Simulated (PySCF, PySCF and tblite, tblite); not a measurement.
# C₄H₆GeO₂S: a path driven as rotation about a bond, and NMR exchange

Aim: the barrier and rate of rotation about a bond in C₄H₆GeO₂S (`O=CO/C=[C]1/S[CH2][GeH2]1`), and what it does to NMR lines.

Computed with tblite 0.8.0 (tight binding) and PySCF 2.14.0 (DFT, with response routines of our own); each step states its level. Atoms count from 0 throughout.

### 1 The molecule as given

14 atoms, charge 0, multiplicity 1; geometry from: force field or distance geometry start.

Bonds of the start (Å): C1–H8 1.07, C1–O2 1.40, C3–C4 1.33, C3–H9 1.09, C4–Ge7 1.96, C4–S5 1.84, C6–Ge7 1.87, C6–H10 1.11, C6–H11 1.10, Ge7–H12 1.55, Ge7–H13 1.55, O0–C1 1.27, O2–C3 1.38, S5–C6 1.80.

### 2 GFN2-xTB relaxation, start minimum

What the job is given:

```
{"job": {"xc": "GFN2-xTB", "basis": "xTB", "kind": "relax"}, "charge": 0, "multiplicity": 1}
O     -1.648500     1.375700     1.542700
C     -2.372400     1.144300     0.521100
O     -2.370400    -0.129600    -0.060200
C     -1.431000    -1.115800     0.179700
C     -0.120100    -0.891600     0.183900
S      1.347300    -1.970500     0.417400
C      2.427000    -0.581900     0.034300
Ge     1.033100     0.641000    -0.202400
H     -3.009800     1.910300     0.143100
H     -1.777600    -2.137500     0.352100
H      3.063400    -0.315700     0.901000
H      2.991000    -0.759100    -0.897400
H      0.977500     1.721000     0.910300
H      0.889800     1.108900    -1.678000
```

Command:

```sh
$ OMP_NUM_THREADS=1 python ens_run.py task.json out
```

One launch serves the whole session.

What it wrote:

```text
step      E/eV     max force
  0    -675.71378    6.119
  1    -676.07773    5.854
  2    -676.31512    1.266
  3    -676.39323    0.979
  4    -676.53893    0.652
  5    -676.57090    0.501
  6    -676.61270    0.374
  7    -676.62656    0.375
  8    -676.64690    0.376
  9    -676.66224    0.380
 10    -676.67760    0.344
 11    -676.69167    0.315
 12    -676.70373    0.288
 13    -676.71413    0.244
 14    -676.72351    0.269
 15    -676.73215    0.241
 16    -676.73927    0.224
 17    -676.74491    0.194
 18    -676.75078    0.236
 19    -676.75880    0.276
 20    -676.76993    0.341
 21    -676.78374    0.441
 22    -676.79814    0.531
 23    -676.81140    0.546
 24    -676.82500    0.772
 25    -676.83472    0.448
 26    -676.83305    2.119
 27    -676.86627    0.354
 28    -676.88163    0.322
 29    -676.91026    1.377
 30    -676.92901    0.441
 31    -676.94528    0.364
 32    -676.95430    0.235
 33    -676.96159    0.226
 34    -676.96571    0.417
 35    -676.96971    0.187
 36    -676.97506    0.159
 37    -676.97736    0.149
 38    -676.98119    0.138
 39    -676.98633    0.223
 40    -676.99200    0.252
 41    -676.99710    0.183
 42    -677.00044    0.128
 43    -677.00265    0.137
 44    -677.00484    0.132
 45    -677.00740    0.169
 46    -677.01043    0.212
 47    -677.01359    0.166
 48    -677.01616    0.174
 49    -677.01791    0.129
 50    -677.01908    0.119
 51    -677.01994    0.080
 52    -677.02074    0.089
 53    -677.02140    0.094
 54    -677.02222    0.071
 55    -677.02278    0.048
 56    -677.02306    0.040
 57    -677.02319    0.033
 58    -677.02329    0.022
 59    -677.02336    0.029
 60    -677.02341    0.023
 61    -677.02345    0.014
 62    -677.02347    0.011
 63    -677.02350    0.009
 64    -677.02352    0.014
 65    -677.02356    0.020
 66    -677.02361    0.023
 67    -677.02365    0.025
 68    -677.02368    0.021
 69    -677.02371    0.020
 70    -677.02374    0.016
 71    -677.02376    0.010
 72    -677.02377    0.009
 73    -677.02378    0.007
 74    -677.02379    0.007
 75    -677.02380    0.009
 76    -677.02381    0.009
 77    -677.02383    0.012
 78    -677.02385    0.013
 79    -677.02387    0.014
 80    -677.02391    0.018
 81    -677.02395    0.019
 82    -677.02398    0.017
 83    -677.02402    0.017
 84    -677.02406    0.019
 85    -677.02410    0.018
 86    -677.02413    0.013
 87    -677.02414    0.008
 88    -677.02415    0.007
 89    -677.02416    0.010
 90    -677.02417    0.011
 91    -677.02418    0.012
 92    -677.02419    0.009
 93    -677.02420    0.007
 94    -677.02421    0.009
 95    -677.02422    0.009
 96    -677.02422    0.006
 97    -677.02423    0.005
 98    -677.02423    0.005
 99    -677.02424    0.008
100    -677.02425    0.008
101    -677.02425    0.004
102    -677.02425    0.002
```

Relaxing gained 1.310 eV and moved the atoms by 0.50 Å on average (rms).

### 3 Relaxed scan, rotation

What the job is given:

```
{"job": {"xc": "GFN2-xTB", "basis": "xTB", "coordinate": [["t", [0, 1, 2, 3], 0.5], ["t", [8, 1, 2, 3], 0.5]], "kind": "drive"}, "charge": 0, "multiplicity": 1}
O     -1.333623     1.712264     0.166115
C     -2.341145     1.052580     0.290524
O     -2.467948    -0.239087     0.384178
C     -1.394326    -1.120085     0.353390
C     -0.106817    -0.799948     0.227974
S      1.189746    -1.978508     0.197700
C      2.418548    -0.628988     0.011423
Ge     0.999275     0.814567     0.034158
H     -3.339273     1.520295     0.341177
H     -1.753697    -2.136670     0.447968
H      3.118684    -0.667293     0.842571
H      2.976317    -0.778730    -0.909968
H      1.119414     1.705872     1.232222
H      0.914166     1.543257    -1.271920
```

What it wrote:

```text
point  coordinate     E/eV
  0    104.300     -676.99041
  1    118.800     -676.89065
  2    133.300     -676.73056
  3    148.100     -676.52919
  4    163.400     -676.32213
  5    179.500     -676.19718
  6    194.900     -676.16937
  7    210.600     -676.22212
  8    225.600     -676.29880
  9    240.500     -676.36609
 10    255.100     -676.40658
 11    269.800     -676.40650
```

The highest point is number 6, 18.9 kcal/mol above the first.

### 4 Nudged elastic band, leg 1

Changed since step 3:

```diff
@@ -1,2 +1,2 @@
-{"job": {"xc": "GFN2-xTB", "basis": "xTB", "coordinate": [["t", [0, 1, 2, 3], 0.5], ["t", [8, 1, 2, 3], 0.5]], "kind": "drive"}, "charge": 0, "multiplicity": 1}
+{"job": {"xc": "GFN2-xTB", "basis": "xTB", "kind": "neb"}, "charge": 0, "multiplicity": 1}
 O     -1.333623     1.712264     0.166115
```

What it wrote:

```text
image   E - E0 / eV
  0       0.0000
  1       0.1473
  2       0.7144
  3       0.8566
  4       0.6965
  5       0.6167
  6       0.6062
```

The highest point is number 3, 19.8 kcal/mol above the first.

### 5 Saddle search, leg 1

What the job is given:

```
{"job": {"xc": "GFN2-xTB", "basis": "xTB", "kind": "saddle"}, "charge": 0, "multiplicity": 1}
O     -1.596074     2.019553    -0.163891
C     -2.137829     1.022176     0.208021
O     -2.311222    -0.073865    -0.555058
C     -1.460524    -1.087888    -0.098142
C     -0.170952    -0.801565     0.056669
S      1.126187    -1.894972     0.498361
C      2.349977    -0.610485     0.011055
Ge     0.935018     0.787043    -0.290131
H     -2.534157     0.905202     1.237131
H     -1.933284    -2.049767     0.039850
H      3.068812    -0.459820     0.812627
H      2.885291    -0.950507    -0.872827
H      0.920182     1.830976     0.786947
H      0.858576     1.363920    -1.670612
```

What it wrote:

```text
step      E/eV     max force
  0    -676.16767   0.0460
  1    -676.16885   0.2398
  2    -676.16831   0.0388
  3    -676.16920   0.0992
  4    -676.16867   0.0248
  5    -676.16915   0.0193
  6    -676.16934   0.0179
  7    -676.16934   0.0000
lowest wavenumbers (cm-1): -125.8 66.5 97.7 130.6 146.6 248.7
```

Point group C1; 1 imaginary mode, 126i cm⁻¹, carried by O0, H8, C1. Steps downhill from it reached both ends.

### 6 Shieldings, start: PBE0/pcSseg-1

What the job is given:

```
{"job": {"kind": "nmr", "xc": "PBE0", "basis": "pcSseg-1", "pop": false}, "charge": 0, "multiplicity": 1}
O     -1.333623     1.712264     0.166115
C     -2.341145     1.052580     0.290524
O     -2.467948    -0.239087     0.384178
C     -1.394326    -1.120085     0.353390
C     -0.106817    -0.799948     0.227974
S      1.189746    -1.978508     0.197700
C      2.418548    -0.628988     0.011423
Ge     0.999275     0.814567     0.034158
H     -3.339273     1.520295     0.341177
H     -1.753697    -2.136670     0.447968
H      3.118684    -0.667293     0.842571
H      2.976317    -0.778730    -0.909968
H      1.119414     1.705872     1.232222
H      0.914166     1.543257    -1.271920
```

What it wrote:

```text
coarse grid: 59648 points
cycle   1  E = -2780.4573012788  dE =  7.677e-01  |g| = 1.168e+00  |ddm| = 3.844e+00
cycle   2  E = -2780.1484203237  dE =  3.089e-01  |g| = 1.707e+00  |ddm| = 1.592e+00
cycle   3  E = -2780.5886094738  dE = -4.402e-01  |g| = 4.344e-01  |ddm| = 1.221e+00
cycle   4  E = -2780.6206027347  dE = -3.199e-02  |g| = 1.062e-01  |ddm| = 3.262e-01
cycle   5  E = -2780.6222063531  dE = -1.604e-03  |g| = 3.690e-02  |ddm| = 7.723e-02
cycle   6  E = -2780.6224289172  dE = -2.226e-04  |g| = 8.330e-03  |ddm| = 2.899e-02
cycle   7  E = -2780.6224399413  dE = -1.102e-05  |g| = 3.454e-03  |ddm| = 9.434e-03
cycle   8  E = -2780.6224427244  dE = -2.783e-06  |g| = 6.744e-04  |ddm| = 3.432e-03
final grid: 124264 points
cycle   9  E = -2780.6224501198  dE =  1.658e-07  |g| = 1.152e-03  |ddm| = 2.189e-03
cycle  10  E = -2780.6224492255  dE =  8.944e-07  |g| = 2.302e-03  |ddm| = 2.705e-03
cycle  11  E = -2780.6224504148  dE = -1.189e-06  |g| = 2.124e-04  |ddm| = 1.807e-03
cycle  12  E = -2780.6224504222  dE = -7.427e-09  |g| = 2.884e-05  |ddm| = 1.378e-04
cycle  13  E = -2780.6224504223  dE = -1.464e-10  |g| = 9.384e-06  |ddm| = 2.851e-05
converged SCF energy = -2780.6224504223

GIAO shielding tensors (ppm)
atom      isotropic    diamagn.    paramagn.     s11        s22        s33       span
  0 O      -83.366     404.137    -487.503   -349.532   -170.471    269.906    619.438
  1 C       19.957     246.574    -226.617    -72.806     57.686     74.992    147.799
  2 O       85.499     395.788    -310.290   -110.602    105.646    261.453    372.055
  3 C       44.254     249.110    -204.855    -56.783     90.742     98.803    155.586
  4 C       30.130     266.968    -236.838    -45.891     29.447    106.835    152.726
  5 S      414.115    1055.846    -641.730    269.781    333.655    638.911    369.130
  6 C      160.897     255.919     -95.022    127.818    160.261    194.612     66.794
  7 Ge    1462.574    2752.894   -1290.320   1406.454   1427.361   1553.907    147.452
  8 H       23.756      24.989      -1.233     18.794     23.629     28.843     10.049
  9 H       24.985      30.510      -5.525     21.468     23.943     29.543      8.075
 10 H       29.005      30.284      -1.279     24.963     26.352     35.699     10.736
 11 H       29.007      30.461      -1.454     24.970     26.351     35.700     10.730
 12 H       26.126      28.597      -2.471     19.773     22.191     36.413     16.639
 13 H       26.126      28.612      -2.486     19.777     22.193     36.410     16.633
```

Run time: 23 s. Hardware: 1 thread of Intel Xeon 6975P-C, shared host; peak memory 1 GiB.

Key values: HOMO -6.06 eV, LUMO -1.00 eV; dipole 1.11 D.

(Part 1 of 2 ends here.)
